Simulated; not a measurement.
# ZrSb2S4: a trial structure relaxed, part 2 of 2

Aim: relax ZrSb2S4 from this start, YTi2Ga4 type (I4/mmm, No. 139), and see where it ends.

DFT PBE, scalar-relativistic, plane waves, PAW. Earlier steps stand in the parts before.

### Step 4. The relaxation

The input, input.yaml:

```yaml
crystal:
  lattice:
    - [-3.4445917673, 3.4445917673, 3.5232597071]
    - [3.4445917673, -3.4445917673, 3.5232597071]
    - [3.4445917673, 3.4445917673, -3.5232597071]
  atoms:
    - { symbol: Zr, position: [0.0, 0.0, 0.0] }
    - { symbol: Sb, position: [0.75, 0.25, 0.5] }
    - { symbol: Sb, position: [0.25, 0.75, 0.5] }
    - { symbol: S, position: [0.2558509127, 0.2558509127, 0.5117018254] }
    - { symbol: S, position: [0.2558509127, 0.7441490873, 0.0] }
    - { symbol: S, position: [0.7441490873, 0.7441490873, 0.4882981746] }
    - { symbol: S, position: [0.7441490873, 0.2558509127, 0.0] }
basis:
  ecutwfc: 420
kpoints:
  mp_grid: { grid: [8, 8, 8] }
hamiltonian:
  xc: pbe
scf:
  occupations: { method: gaussian, width: 0.1 }
output:
  forces: true
  stress: true
  eigenvalues: true
relax:
  adjacent_minimum: "off"
  f_tol: 0.01
  max_steps: 80
  cell: { stress_tol: 0.05 }
```

On the command line:

```console
$ dft run input.yaml --threads 1 --pin off --max-ram 2560MiB --backend cpu --events-out ev --progress --plain --runs-dir out
```

The program printed:

```text
Warning: RAYON_NUM_THREADS=1 ignored (pool sized by the plan → 1); use --threads N
Engine: dft, aarch64-unknown-linux-gnu
Pseudopotentials: kind: paw
Pseudopotential: Zr, paw, valence charge 12, recommended cutoff 420 eV (normal), Zr.paw
Pseudopotential: Sb, paw, valence charge 15, recommended cutoff 420 eV (normal), Sb.paw
Pseudopotential: S, paw, valence charge 6, recommended cutoff 420 eV (normal), S.paw
Functional definition: PBE
  parameter kappa = 0.804
  parameter beta = 0.06672455060314922
  exchange = pbe_x(kappa = kappa, mu = beta*pi^2/3)
  correlation = pbe_c(beta = beta)
Crystal: 7 atoms, lattice volume = 167.217 Å³
Basis set: ecut = 420 eV, 3247 PW (Γ), exchange–correlation on 90×90×90 points (8 copies of the dense FFT grid, shifted against one another)
Bands: 40, of which v1, the nominal top of the filled ones, is band 33 counted from 1 (32 counted from 0)
Symmetry: 16 space group operations
Space group: I4/mmm (ITA 139), of the structure as read, at distance tolerance 5.5e-5 Å
k-points: 59 of 512
Non-local potential: Zr, projectors of the file, l = 0: 3, l = 1: 2, l = 2: 2, l = 3: 2
Non-local potential: Sb, projectors of the file, l = 0: 2, l = 1: 2, l = 2: 2, l = 3: 2
Non-local potential: S, projectors of the file, l = 0: 2, l = 1: 2, l = 2: 2
PAW form: soft (Blöchl's): semilocal exchange-correlation on the pseudo side does not see the compensation charge
PAW one-centre angular grid: Zr, 590 points (default); XC on 64 Gauss nodes
PAW one-centre angular grid: Sb, 590 points (default); XC on 64 Gauss nodes
PAW one-centre angular grid: S, 110 points (default); XC on 64 Gauss nodes
Initial density: superposition of atomic densities (neutral atoms: chi_scale 0, normalization atom), corrected by the library's trained network
Initial wavefunctions: pseudopotential atomic-orbital guess
Functional: x = pbe(κ = 0.804, μ = 0.2195149727645171), c = pbe(β = 0.06672455060314922)
SCF iter   1: F=—  HF=-20762.649408 eV  |F-HF|=—  |Δ(HF+E_count)|=         —  Δρ=4.68e-3  dr2=1.35e-1  ethr=1.77e-3  ⟨swp⟩=6.1  Hψ=9512  notcnv=0
preconditioner: auto → LDOS  [metal: Δε(μ)=0.048 eV  Ē_g=7.108 eV  σ=0.100 eV  W_gap=0.26  n_scr=42 (ndim 8)  ℏωp=17.7 eV  f_vac=0.020  D(μ)=4.25/eV (n_scr^D=18)  β→1.0]
SCF iter   2: F=—  HF=-20762.632325 eV  |F-HF|=—  |Δ(HF+E_count)|=   1.71e-2  Δρ=1.75e-3  dr2=7.82e-3  ethr=2.05e-4  ⟨swp⟩=1.3  Hψ=2850  notcnv=0  defer=1
SCF iter   3: F=—  HF=-20762.632555 eV  |F-HF|=—  |Δ(HF+E_count)|=   2.30e-4  Δρ=1.48e-3  dr2=1.26e-2  ethr=1.19e-5  ⟨swp⟩=2.0  Hψ=4261  notcnv=0  defer=2
SCF iter   4: F=—  HF=-20762.630542 eV  |F-HF|=—  |Δ(HF+E_count)|=   2.01e-3  Δρ=2.09e-4  dr2=1.13e-4  ethr=1.19e-5  ⟨swp⟩=2.0  Hψ=3050  notcnv=0  defer=1
SCF iter   5: F=—  HF=-20762.630530 eV  |F-HF|=—  |Δ(HF+E_count)|=   1.24e-5  Δρ=7.25e-5  dr2=9.02e-6  ethr=1.71e-7  ⟨swp⟩=2.0  Hψ=3625  notcnv=0  defer=1
SCF iter   6: F=—  HF=-20762.630579 eV  |F-HF|=—  |Δ(HF+E_count)|=   4.97e-5  Δρ=1.91e-5  dr2=9.86e-7  ethr=1.37e-8  ⟨swp⟩=2.0  Hψ=3457  notcnv=0  defer=1
SCF iter   7: F=-20762.630579 eV  HF=-20762.630579 eV  |F-HF|=8.32e-9  |Δ(HF+E_count)|=   2.15e-7  Δρ=4.51e-6  dr2=2.97e-8  ethr=1.52e-10  ⟨swp⟩=7.1  Hψ=11883  notcnv=0
SCF 1 converged in 7 iterations: F = -20762.630579 eV  dr2 = 2.97e-8
relax step   1: F+E_penalty+E_count = -20762.63057939 eV  Δ(F+E_penalty+E_count) = +0.000e0 eV  max|allowed force component| = 1.624e-2 eV/Å  Δτ_max = 0.0000 Å  P = -0.318 GPa  Ω = 167.217 Å³  (7 SCF iters, dr2 threshold 1.00e-7 eV, accepted)
Crystal: 7 atoms, lattice volume = 164.642 Å³
Basis set: ecut = 420 eV, 3183 PW (Γ), exchange–correlation on 90×90×90 points (8 copies of the dense FFT grid, shifted against one another)
Initial density: handed on by an earlier stage of this run
Initial wavefunctions: those handed on with the density
iter 1 solved again at ethr=3.20e-6 eV; its pass at ethr=3.10e-3 eV (dr2=2.11e-3 eV) is discarded
SCF iter   1: F=—  HF=-20762.633931 eV  |F-HF|=—  |Δ(HF+E_count)|=         —  Δρ=8.18e-4  dr2=2.16e-3  ethr=3.20e-6  ⟨swp⟩=2.0  Hψ=12585  notcnv=0
preconditioner: auto → LDOS  [metal: Δε(μ)=0.022 eV  Ē_g=7.114 eV  σ=0.100 eV  W_gap=0.12  n_scr=42 (ndim 8)  ℏωp=17.8 eV  f_vac=0.019  D(μ)=4.57/eV (n_scr^D=42)  β→1.0]
SCF iter   2: F=—  HF=-20762.633791 eV  |F-HF|=—  |Δ(HF+E_count)|=   1.40e-4  Δρ=4.18e-4  dr2=6.34e-4  ethr=3.20e-6  ⟨swp⟩=2.0  Hψ=3240  notcnv=0
SCF iter   3: F=—  HF=-20762.633772 eV  |F-HF|=—  |Δ(HF+E_count)|=   1.86e-5  Δρ=1.41e-4  dr2=7.80e-5  ethr=9.60e-7  ⟨swp⟩=2.0  Hψ=3459  notcnv=0
SCF iter   4: F=—  HF=-20762.633769 eV  |F-HF|=—  |Δ(HF+E_count)|=   3.87e-6  Δρ=3.71e-5  dr2=6.31e-6  ethr=1.18e-7  ⟨swp⟩=2.0  Hψ=3114  notcnv=0
SCF iter   5: F=—  HF=-20762.633772 eV  |F-HF|=—  |Δ(HF+E_count)|=   3.33e-6  Δρ=1.49e-5  dr2=8.36e-7  ethr=9.56e-9  ⟨swp⟩=2.0  Hψ=3692  notcnv=0
SCF iter   6: F=-20762.633772 eV  HF=-20762.633772 eV  |F-HF|=4.92e-8  |Δ(HF+E_count)|=   1.68e-7  Δρ=3.71e-6  dr2=7.14e-8  ethr=1.06e-9  ⟨swp⟩=5.1  Hψ=8771  notcnv=0
the search or the solves at the SCF's close seem to have found levels that the self-consistency loop had missed (the run counts 1). By its estimate they hold under 1e-12 electrons; where the run keeps them, the occupations were computed again with them
SCF 2 converged in 6 iterations: F = -20762.633772 eV  dr2 = 7.14e-8
relax step   2: F+E_penalty+E_count = -20762.63377204 eV  Δ(F+E_penalty+E_count) = -3.193e-3 eV  max|allowed force component| = 1.376e-2 eV/Å  Δτ_max = 0.0054 Å  P = +0.214 GPa  Ω = 164.642 Å³  energy of the carried Pulay correction = +3.260e-4 eV  (6 SCF iters, dr2 threshold 7.00e-7 eV, accepted)
Crystal: 7 atoms, lattice volume = 165.707 Å³
Basis set: ecut = 420 eV, 3199 PW (Γ), exchange–correlation on 90×90×90 points (8 copies of the dense FFT grid, shifted against one another)
iter 1 solved again at ethr=7.35e-7 eV; its pass at ethr=3.10e-3 eV (dr2=4.85e-4 eV) is discarded
SCF iter   1: F=—  HF=-20762.634655 eV  |F-HF|=—  |Δ(HF+E_count)|=         —  Δρ=3.50e-4  dr2=3.93e-4  ethr=7.35e-7  ⟨swp⟩=3.2  Hψ=12252  notcnv=0
preconditioner: auto → LDOS  [metal: Δε(μ)=0.013 eV  Ē_g=7.100 eV  σ=0.100 eV  W_gap=0.07  n_scr=42 (ndim 8)  ℏωp=17.8 eV  f_vac=0.022  D(μ)=4.58/eV (n_scr^D=42)  β→1.0]
SCF iter   2: F=—  HF=-20762.634622 eV  |F-HF|=—  |Δ(HF+E_count)|=   3.33e-5  Δρ=2.01e-4  dr2=1.26e-4  ethr=5.95e-7  ⟨swp⟩=2.0  Hψ=3460  notcnv=0
SCF iter   3: F=—  HF=-20762.634646 eV  |F-HF|=—  |Δ(HF+E_count)|=   2.44e-5  Δρ=5.54e-5  dr2=1.38e-5  ethr=1.91e-7  ⟨swp⟩=2.0  Hψ=3465  notcnv=0
SCF iter   4: F=—  HF=-20762.634646 eV  |F-HF|=—  |Δ(HF+E_count)|=   8.51e-7  Δρ=1.53e-5  dr2=6.57e-7  ethr=2.09e-8  ⟨swp⟩=2.0  Hψ=2982  notcnv=0
SCF iter   5: F=-20762.634646 eV  HF=-20762.634646 eV  |F-HF|=2.43e-8  |Δ(HF+E_count)|=   2.68e-7  Δρ=4.16e-6  dr2=5.00e-8  ethr=5.05e-10  ⟨swp⟩=5.3  Hψ=9156  notcnv=0
SCF 3 converged in 5 iterations: F = -20762.634646 eV  dr2 = 5.00e-8
relax step   3: F+E_penalty+E_count = -20762.63464584 eV  Δ(F+E_penalty+E_count) = -8.738e-4 eV  max|allowed force component| = 4.073e-3 eV/Å  Δτ_max = 0.0046 Å  P = -0.013 GPa  Ω = 165.707 Å³  energy of the carried Pulay correction = +1.905e-4 eV  (5 SCF iters, dr2 threshold 3.33e-7 eV, accepted)
Initial wavefunctions: pseudopotential atomic-orbital guess (no wavefunctions were taken with the density)
iter 1 solved again at ethr=6.42e-8 eV; its pass at ethr=3.10e-3 eV (dr2=4.24e-5 eV) is discarded
SCF iter   1: F=—  HF=-20762.634420 eV  |F-HF|=—  |Δ(HF+E_count)|=         —  Δρ=9.90e-6  dr2=6.53e-8  ethr=6.42e-8  ⟨swp⟩=3.2  Hψ=16602  notcnv=0
preconditioner: auto → LDOS  [metal: Δε(μ)=0.010 eV  Ē_g=7.098 eV  σ=0.100 eV  W_gap=0.06  n_scr=42 (ndim 8)  ℏωp=17.8 eV  f_vac=0.022  D(μ)=4.60/eV (n_scr^D=42)  β→1.0]
SCF iter   2: F=—  HF=-20762.634471 eV  |F-HF|=—  |Δ(HF+E_count)|=   5.17e-5  Δρ=2.01e-6  dr2=1.46e-8  ethr=9.89e-11  ⟨swp⟩=2.0  Hψ=3729  notcnv=0
SCF iter   3: F=—  HF=-20762.634471 eV  |F-HF|=—  |Δ(HF+E_count)|=   4.41e-9  Δρ=7.91e-7  dr2=1.58e-9  ethr=2.21e-11  ⟨swp⟩=2.0  Hψ=3500  notcnv=0
SCF iter   4: F=—  HF=-20762.634471 eV  |F-HF|=—  |Δ(HF+E_count)|=  8.00e-10  Δρ=2.86e-7  dr2=3.65e-10  ethr=2.40e-12  ⟨swp⟩=2.0  Hψ=3692  notcnv=0
SCF iter   5: F=-20762.634471 eV  HF=-20762.634471 eV  |F-HF|=2.55e-11  |Δ(HF+E_count)|=  4.00e-11  Δρ=1.02e-7  dr2=4.04e-11  ethr=1.00e-12  ⟨swp⟩=3.6  Hψ=9033  notcnv=0
SCF 4 converged in 5 iterations: F = -20762.634471 eV  dr2 = 4.04e-11
relax step   4: F+E_penalty+E_count = -20762.63447127 eV  Δ(F+E_penalty+E_count) = +1.746e-4 eV  max|allowed force component| = 4.075e-3 eV/Å  Δτ_max = 0.0000 Å  P = -0.012 GPa  Ω = 165.707 Å³  stress off target by 1.36e-2 GPa  SCF on the basis re-selected at this cell (its energy is not comparable with the rows above)  (5 SCF iters)
basis re-selected at this cell: Δ(F+E_penalty+E_count) = +1.746e-4 eV, ΔP = +0.000 GPa vs the last step (what re-selecting the basis moved, of the pressure what is left beyond the Pulay correction that the steps carried, after the strain that the cell walked since its last selection, with what the two solves' SCF thresholds leave and, on support functions, any second-order correction that the steps lacked; it is no measure of the basis error at this ecutwfc). This SCF's stress stands 1.36e-2 GPa from its target on what of the cell is left free (relax.cell.stress_tol is 5.00e-2 GPa) and its largest allowed force component is 4.07e-3 eV/Å (relax.f_tol is 1.00e-2 eV/Å): within both
SCF converged after 5 iterations
Free energy (F): -20762.634471 eV
Harris-Foulkes:  -20762.634471 eV  (|F-HF|=2.55e-11)
Internal energy: -20762.611467 eV  (E = F + TS)
E sigma→0 (E₀):  -20762.622969 eV
Entropy (-TS):   -0.023004 eV (-3.286 meV/atom)
Fermi energy:    8.842096 eV
--- Per-component energies (eV) ---
  E_band       = -505.582378
  E_kinetic    = 1167.597416
  E_local      = -4766.723644  (includes V_loc(G=0)·N_el)
  E_nonlocal   = 915.014862
  E_hartree    = 1994.985356
  E_xc         = -825.359642
  E_vxc        = -730.717964  (∫ρ·V_xc dr)
  E_paw        = -14501.080620  (= ΣΔE_a)
  E_vpaw       = -1080.723857  (= ΣTr[D̂ρ^β])
  E_aug_tail   = 0.000027  (compensation charges beyond the density's cutoff)
  E_ewald      = -4747.045222
  E_smearing   = -0.023004  (= −TS)
  E_closure    = -0.000000  (closes the sum)
  Σ components = -20762.634471   (vs F -20762.634471, Δ=0.00e0)
--- Forces (eV/Å), atoms counted from 1 ---
  atom   1  Zr    -0.00000000     0.00000000     0.00000000
  atom   2  Sb     0.00000000     0.00000000     0.00000000
  atom   3  Sb     0.00000000     0.00000000     0.00000000
  atom   4  S      0.00407489     0.00407489     0.00000000
  atom   5  S     -0.00407489     0.00407489     0.00000000
  atom   6  S     -0.00407489    -0.00407489     0.00000000
  atom   7  S      0.00407489    -0.00407489    -0.00000000
  max |Σ_I F_I| component: 2.43e-17 eV/Å
--- Stress (GPa, compression-positive) ---
       -0.013612       0.000000       0.000000
        0.000000      -0.013612      -0.000000
        0.000000       0.000000      -0.010173
  P = ⅓ Tr σ = -0.0125 GPa (-0.125 kbar)
--- Band table (eV; the first three rows and the last of 59) ---
  k-point 0: bands = ["-41.3319", "-21.1096", "-21.0835", "-21.0835", "-21.0791", "-21.0783", "-21.0733", "-21.0695", "-21.0678", "-21.0678", "-21.0615", "-19.5166", "-19.3105", "-19.3105", "-5.5418", "-3.6562", "-3.3417", "-3.3417", "0.0602", "0.7848", "2.0342", "3.3386", "3.3386", "3.3849", "3.3849", "4.3937", "5.9990", "6.4466", "7.0568", "7.0568", "7.7773", "7.9882", "8.9980", "9.1252", "10.1016", "10.1016", "10.6356", "12.0004", "12.2248", "12.2248"]
  k-point 1: bands = ["-41.3319", "-21.1095", "-21.0835", "-21.0834", "-21.0791", "-21.0783", "-21.0732", "-21.0697", "-21.0678", "-21.0678", "-21.0615", "-19.5167", "-19.3107", "-19.3105", "-5.4673", "-3.7174", "-3.3729", "-3.3656", "-0.0280", "0.5112", "2.2056", "3.3559", "3.4117", "3.5995", "3.7677", "4.5316", "5.9010", "6.4803", "6.8465", "7.0568", "7.5706", "7.8967", "9.1613", "9.1730", "9.7836", "10.0737", "11.1846", "11.5903", "11.7353", "12.1006"]
  k-point 2: bands = ["-41.3319", "-21.1095", "-21.0834", "-21.0830", "-21.0793", "-21.0782", "-21.0728", "-21.0699", "-21.0679", "-21.0677", "-21.0616", "-19.5168", "-19.3113", "-19.3105", "-5.2518", "-3.8701", "-3.4688", "-3.4449", "-0.2104", "0.0665", "2.6807", "3.3997", "3.4850", "4.2852", "4.3172", "4.8783", "6.0118", "6.4294", "6.5483", "6.9396", "7.0094", "7.6980", "9.1890", "9.5550", "9.5635", "9.7796", "10.5248", "11.2158", "11.3815", "11.6929"]
  k-point 58: bands = ["-41.3319", "-21.1092", "-21.0826", "-21.0826", "-21.0795", "-21.0779", "-21.0713", "-21.0711", "-21.0680", "-21.0680", "-21.0620", "-19.5172", "-19.3117", "-19.3117", "-4.3505", "-4.0399", "-4.0399", "-3.2014", "-2.1171", "-0.7680", "3.6821", "5.2067", "5.2067", "5.3518", "5.7742", "6.5637", "6.7228", "6.7452", "6.7452", "7.2036", "7.3794", "7.6623", "7.6623", "7.6630", "7.6630", "8.6476", "8.6476", "9.2405", "10.2947", "10.3207"]
--- Relaxed structure (3 steps of the walk, 3 accepted, 1 SCFs on fresh bases) ---
  F+E_penalty+E_count = -20762.63447127 eV   max|allowed force component| = 4.075e-3 eV/Å   (the final SCF, on the basis selected at the relaxed cell)
  cell:  # Å, volume = 165.7075 Å³
    - [-3.4461650559214623, 3.4461650559214623, 3.4882686135563805]
    - [3.4461650559214623, -3.4461650559214623, 3.4882686135563805]
    - [3.4461650559214623, 3.4461650559214623, -3.4882686135563805]
  atoms:
    - { symbol: Zr, position: [-8.992997435059853e-21, 1.7985994870119797e-20, 8.992997435059954e-21] }
    - { symbol: Sb, position: [0.7499999999999999, 0.25, 0.49999999999999994] }
    - { symbol: Sb, position: [0.25, 0.7499999999999999, 0.49999999999999994] }
    - { symbol: S, position: [0.25593174540416974, 0.25593174540416974, 0.5118634908083395] }
    - { symbol: S, position: [0.25593174540416974, 0.7440682545958301, 0.0] }
    - { symbol: S, position: [0.7440682545958301, 0.7440682545958301, 0.4881365091916605] }
    - { symbol: S, position: [0.7440682545958301, 0.25593174540416974, 0.0] }
```

Wall time 1.8 min (1 thread of Arm Neoverse V1, shared host); peak memory 0.63 GiB.

The steps of the relaxation:

```
step  energy from step 1 (eV/cell)  largest force component (eV/Å)  pressure (GPa)  volume (Å³)
   1                        0.0000                          0.0162           -0.32       167.22
   2                       -0.0032                          0.0138            0.21       164.64
   3                       -0.0041                          0.0041           -0.01       165.71
   4                       -0.0039                          0.0041           -0.01       165.71
```

Step 1 is the start. Step 4 repeats the geometry before it on a plane-wave basis chosen anew for that cell, so its energy need not be comparable with the rows above.

Lengths and angles in the start's conventional setting:

|  | before | after | change |
| --- | --- | --- | --- |
| a (Å) | 6.889 | 6.892 | 0.0 % |
| b (Å) | 6.889 | 6.892 | 0.0 % |
| c (Å) | 7.047 | 6.977 | -1.0 % |
| volume (Å³/atom) | 23.89 | 23.67 | -0.9 % |
| shortest distance (Å) | 2.493 | 2.495 | +0.1 % |
| space group (0.01 Å) | I4/mmm | I4/mmm | same |

Forces and stress were held to the start's 16 operations: a distortion of lower symmetry was not tested.

### Step 5. Results

This closing draws on all 2 parts. Changes of volume or cell count from the first structure of part 1.

Formation energies count from the elements, computed with the same settings in runs not shown here.

| quantity | value |
| --- | --- |
| cell (conventional) | a = 6.892 Å, b = 6.892 Å, c = 6.977 Å, α = 90.00°, β = 90.00°, γ = 90.00° |
| space group | I4/mmm (No. 139) |
| volume | 23.67 Å³/atom |
| gap on the mesh | none (metal) |
| formation energy from the elements | -0.225 eV/atom |

What this shows: The space group stayed I4/mmm, and from the first guess the volume went from 21.86 to 23.67 Å³/atom. With -0.22 eV/atom it lies under the elements, which doesn't yet make it stable against other compounds of them. Spin-orbit coupling is left out for Sb.
